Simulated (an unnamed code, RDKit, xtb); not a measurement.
# C3H9AlF3N: ranking a sample of isomers, part 2 of 2

A sample of isomers of C3H9AlF3N is drawn. Aim: find which of them has the lowest free energy at 298.15 K, then its properties. The sample is small against all isomers, and the most stable one of this formula need not be in it.

xtb, the unnamed code and PySCF; isolated molecules. The steps go on from the part before.

## (9) The final energy

Each finalist gets a single point at CCSD(T)/def2-SVP + MP2/def2-TZVPP - MP2/def2-SVP.

c249b, CCSD(T)/def2-SVP:

Contents of input.yaml:

```yaml
crystal:
  periodic: [false, false, false]
  atoms:
    - symbol: C
      position_ang: [1.451353, -0.882346, 1.447755]
    - symbol: C
      position_ang: [0.961738, 0.207778, 0.483783]
    - symbol: C
      position_ang: [0.535247, -0.386003, -0.810832]
    - symbol: Al
      position_ang: [-0.469928, 1.394729, 1.298958]
    - symbol: F
      position_ang: [0.154353, 0.568259, -1.714747]
    - symbol: F
      position_ang: [1.465369, -1.132702, -1.437667]
    - symbol: F
      position_ang: [-0.554895, -1.207442, -0.671753]
    - symbol: "N"
      position_ang: [-2.056884, 1.128671, 0.027248]
    - symbol: H
      position_ang: [2.278213, -1.475776, 1.021419]
    - symbol: H
      position_ang: [1.808877, -0.437243, 2.388595]
    - symbol: H
      position_ang: [0.637957, -1.577195, 1.711514]
    - symbol: H
      position_ang: [1.806236, 0.872910, 0.221520]
    - symbol: H
      position_ang: [-0.228196, 2.971319, 1.144845]
    - symbol: H
      position_ang: [-1.078310, 0.822221, 2.667514]
    - symbol: H
      position_ang: [-2.305887, 0.138380, -0.046948]
    - symbol: H
      position_ang: [-1.816637, 1.432210, -0.920621]
    - symbol: H
      position_ang: [-2.889476, 1.643086, 0.321787]
basis:
  gaussian:
    orbitals: def2-SVP
correlation:
  method: ccsd_t
  frozen_orbitals: {F: 1, C: 1, "N": 1, H: 0, Al: 5}
```

Started as:

```console
$ dft run input.yaml --threads 4 --pin off --max-ram 7830MiB --events-out events.jsonl --progress --plain --runs-dir runs
```

Output, shortened:

```text
Warning: RAYON_NUM_THREADS=4 ignored (pool sized by the plan → 4); use --threads N
Functional definition: HF
  name "HF"
[...]
1596 factors; integrals over basis functions are off by at most 1.2e-3 eV
[...]
mean field -19405.40991825 eV, -713.1356610366 hartree, gradient 2.1e-6 eV, S^2 0.000000; 0 other end points of the search recorded, 0 dependent functions left out
12 core orbitals not correlated: weight in the atoms' cores, before any rotation towards them, 1.000 or more for the frozen orbitals, at most 0.000 for the correlated occupied ones
reference -19405.40991825 eV, -713.1356610366 hartree; 25, 25 occupied and 124, 124 virtual orbitals, 1596 factors
second order -33.39735054 eV of doubles, -0.00000000 eV of singles
cycle   1  -34.21344449 eV  change   -8.2e-1 eV  update   1.2e-1
[...]
cycle   9  -35.16356131 eV  change    1.1e-6 eV  update   1.3e-5
perturbative correction -0.82468081 eV, -0.0303064607 hartree
Total energy: -19441.39816037 eV, -714.4582045408 hartree
```

It took 73 s on 4 threads of Arm Neoverse V1, shared host; peak memory 1.8 GiB.

## (10) c249b at MP2/def2-TZVPP

Contents of input.yaml:

```yaml
crystal:
  periodic: [false, false, false]
  atoms:
    - {symbol: C, position_ang: [1.451353, -0.882346, 1.447755]}
    - {symbol: C, position_ang: [0.961738, 0.207778, 0.483783]}
    - {symbol: C, position_ang: [0.535247, -0.386003, -0.810832]}
    - {symbol: Al, position_ang: [-0.469928, 1.394729, 1.298958]}
    - {symbol: F, position_ang: [0.154353, 0.568259, -1.714747]}
    - {symbol: F, position_ang: [1.465369, -1.132702, -1.437667]}
    - {symbol: F, position_ang: [-0.554895, -1.207442, -0.671753]}
    - {symbol: "N", position_ang: [-2.056884, 1.128671, 0.027248]}
    - {symbol: H, position_ang: [2.278213, -1.475776, 1.021419]}
    - {symbol: H, position_ang: [1.808877, -0.437243, 2.388595]}
    - {symbol: H, position_ang: [0.637957, -1.577195, 1.711514]}
    - {symbol: H, position_ang: [1.806236, 0.872910, 0.221520]}
    - {symbol: H, position_ang: [-0.228196, 2.971319, 1.144845]}
    - {symbol: H, position_ang: [-1.078310, 0.822221, 2.667514]}
    - {symbol: H, position_ang: [-2.305887, 0.138380, -0.046948]}
    - {symbol: H, position_ang: [-1.816637, 1.432210, -0.920621]}
    - {symbol: H, position_ang: [-2.889476, 1.643086, 0.321787]}
basis:
  gaussian: {orbitals: def2-TZVPP}
correlation: {method: mp2, frozen_orbitals: {F: 1, C: 1, "N": 1, H: 0, Al: 5}}
```

Started as:

```console
$ dft run input.yaml --threads 4 --pin off --max-ram 7830MiB --events-out events.jsonl --progress --plain --runs-dir runs
```

Output:

```text
Warning: RAYON_NUM_THREADS=4 ignored (pool sized by the plan → 4); use --threads N
[... 2 set-up lines as earlier in the session ...]
  exchange = exact_x
  correlation = 0
2333 factors; integrals over basis functions are off by at most 1.5e-3 eV
mean field evaluation 1: about -19416.5918 eV, gradient 5.4e1 eV
mean field evaluation 2: about -19416.8996 eV, gradient 5.4e1 eV
mean field evaluation 4: about -19423.0193 eV, gradient 4.9e0 eV
mean field evaluation 8: about -19423.1078 eV, gradient 3.4e-1 eV
mean field -19423.10821281 eV, -713.7860613653 hartree, gradient 9.2e-6 eV, S^2 0.000000; 0 other end points of the search recorded, 0 dependent functions left out
12 core orbitals not correlated: weight in the atoms' cores, before any rotation towards them, 1.000 or more for the frozen orbitals, at most 0.000 for the correlated occupied ones
reference -19423.10821281 eV, -713.7860613653 hartree; 25, 25 occupied and 348, 348 virtual orbitals, 2333 factors
second order -42.85995426 eV of doubles, -0.00000000 eV of singles
Total energy: -19465.96816707 eV, -715.3611356327 hartree
```

Run time: 14 s. Hardware: 4 threads of Arm Neoverse V1, shared host; peak memory 1.6 GiB.

## (11) c249a at CCSD(T)/def2-SVP

Contents of input.yaml:

```yaml
crystal:
  periodic: [false, false, false]
  atoms:
    - {symbol: C, position_ang: [0.385279, 0.878243, 1.259869]}
    - {symbol: C, position_ang: [-0.102572, 0.041942, 0.070399]}
    - {symbol: C, position_ang: [0.879527, -1.040951, -0.243857]}
    - {symbol: Al, position_ang: [-1.950361, -0.762308, 0.246786]}
    - {symbol: F, position_ang: [1.136988, -1.826077, 0.825911]}
    - {symbol: F, position_ang: [0.418789, -1.855907, -1.228052]}
    - {symbol: F, position_ang: [2.084783, -0.585442, -0.668428]}
    - {symbol: "N", position_ang: [-2.823135, 0.649802, 1.482929]}
    - {symbol: H, position_ang: [0.366532, 0.300553, 2.199970]}
    - {symbol: H, position_ang: [-0.234994, 1.779458, 1.400109]}
    - {symbol: H, position_ang: [1.421818, 1.232236, 1.120468]}
    - {symbol: H, position_ang: [-0.119465, 0.675532, -0.836908]}
    - {symbol: H, position_ang: [-2.905228, -0.615719, -1.030894]}
    - {symbol: H, position_ang: [-2.098387, -2.034876, 1.207087]}
    - {symbol: H, position_ang: [-2.877132, 1.581937, 1.064544]}
    - {symbol: H, position_ang: [-2.317355, 0.744823, 2.367605]}
    - {symbol: H, position_ang: [-3.780158, 0.372320, 1.714891]}
basis:
  gaussian:
    orbitals: def2-SVP
correlation:
  method: ccsd_t
  frozen_orbitals: {F: 1, C: 1, "N": 1, H: 0, Al: 5}
```

Started as:

```console
$ dft run input.yaml --threads 4 --pin off --max-ram 7830MiB --events-out events.jsonl --progress --plain --runs-dir runs
```

Output, shortened:

```text
Warning: RAYON_NUM_THREADS=4 ignored (pool sized by the plan → 4); use --threads N
[... 2 set-up lines as earlier in the session ...]
[...]
1597 factors; integrals over basis functions are off by at most 1.3e-3 eV
[...]
mean field -19405.22436129 eV, -713.1288419439 hartree, gradient 1.9e-6 eV, S^2 0.000000; 0 other end points of the search recorded, 0 dependent functions left out
12 core orbitals not correlated: weight in the atoms' cores, before any rotation towards them, 1.000 or more for the frozen orbitals, at most 0.000 for the correlated occupied ones
reference -19405.22436129 eV, -713.1288419439 hartree; 25, 25 occupied and 124, 124 virtual orbitals, 1597 factors
second order -33.37832589 eV of doubles, -0.00000000 eV of singles
cycle   1  -34.20369209 eV  change   -8.3e-1 eV  update   1.2e-1
[...]
cycle   9  -35.15166550 eV  change    8.0e-7 eV  update   1.3e-5
perturbative correction -0.82101638 eV, -0.0301717953 hartree
Total energy: -19441.19704316 eV, -714.4508136195 hartree
```

Run time: 77 s. Hardware: 4 threads of Arm Neoverse V1, shared host; peak memory 1.8 GiB.

## (12) Putting it together

Energies in kcal/mol from c249b; G adds the thermal terms to the CCSD(T)/def2-SVP + MP2/def2-TZVPP - MP2/def2-SVP energy.

```tsv
label	SMILES	spin	r2SCAN-D4/def2-SVP, relaxed	HF/def2-SVP	MP2/def2-SVP	CCSD(T)/def2-SVP + MP2/def2-TZVPP - MP2/def2-SVP	G	share at equilibrium	T1
c249b	C[C@H]([AlH2-][NH3+])C(F)(F)F	singlet	0.0	0.0	0.0	0.0	0.0	99.8 %	0.010
c300a	[NH3+][AlH2-][CH2]CC(F)(F)F	singlet	6.7	3.3	5.9	4.9	4.1	0.1 %	0.010
c182a	C[CH2][Al@H-]([NH3+])[C](F)(F)F	singlet	7.3	7.6	8.4	3.9	4.2	0.1 %	0.011
c249a	C[C@H]([AlH2-][NH3+])C(F)(F)F	singlet	5.3	4.3	4.7	4.3	4.8	< 0.1 %	0.010
c300c	[NH3+][AlH2-][CH2]CC(F)(F)F	singlet	6.0	4.3	5.8	5.2	6.3	< 0.1 %	0.010
```

Lowest found: c249b, `C[C@H]([AlH2-][NH3+])C(F)(F)F`, a singlet. Bond lengths: C1–C2 1.535 Å, C2–C3 1.487 Å, C2–Al4 2.031 Å, C3–F5 1.368 Å, C3–F6 1.347 Å, C3–F7 1.372 Å, Al4–N8 2.051 Å, C1–H9 1.103 Å, C1–H10 1.101 Å, C1–H11 1.102 Å, C2–H12 1.107 Å, Al4–H13 1.602 Å, Al4–H14 1.603 Å, N8–H15 1.024 Å, N8–H16 1.024 Å, N8–H17 1.022 Å. Some angles: C1–C2–C3 110.8°, C1–C2–Al4 112.8°, C3–C2–Al4 112.4°, C2–C3–F5 112.1°, C2–C3–F6 115.4°, C2–C3–F7 112.3°, F5–C3–F6 105.7°, F5–C3–F7 105.3°, F6–C3–F7 105.3°, C2–Al4–N8 102.8°.

```xyz
17

C     1.4514   -0.8823    1.4478
C     0.9617    0.2078    0.4838
C     0.5352   -0.3860   -0.8108
Al   -0.4699    1.3947    1.2990
F     0.1544    0.5683   -1.7147
F     1.4654   -1.1327   -1.4377
F    -0.5549   -1.2074   -0.6718
N    -2.0569    1.1287    0.0272
H     2.2782   -1.4758    1.0214
H     1.8089   -0.4372    2.3886
H     0.6380   -1.5772    1.7115
H     1.8062    0.8729    0.2215
H    -0.2282    2.9713    1.1448
H    -1.0783    0.8222    2.6675
H    -2.3059    0.1384   -0.0469
H    -1.8166    1.4322   -0.9206
H    -2.8895    1.6431    0.3218
```

## (13) Summary of results

What follows sums up all 2 parts.

| quantity | value |
| --- | --- |
| lowest structure found | C[C@H]([AlH2-][NH3+])C(F)(F)F, singlet |
| next finalist | [NH3+][AlH2-][CH2]CC(F)(F)F, singlet, 4.1 kcal/mol higher in G |
| share at equilibrium, among the finalists | 99.8 % |
| funnel | 18 starts, 17 minima at GFN2-xTB, 18 screening runs, 6 relaxed, 5 ranked |

The search ends on `C[C@H]([AlH2-][NH3+])C(F)(F)F`. The margin of 4.1 kcal/mol over the next finalist is beyond the usual error of the last level; it says nothing of structures that weren't ranked. r2SCAN-D4/def2-SVP, relaxed, HF/def2-SVP and MP2/def2-SVP already put its bonding pattern lowest among the structures in one piece. One minimum inside the window was never screened. The search is not exhaustive (a finite list of starts, one conformer a finalist), so a lower isomer can't be ruled out. Only 7 drawn patterns were tried, so whole families of isomers are missing, and the result ranks this sample alone. The lowest isomer need not be the one that is made and kept in a bottle, which depends on barriers.
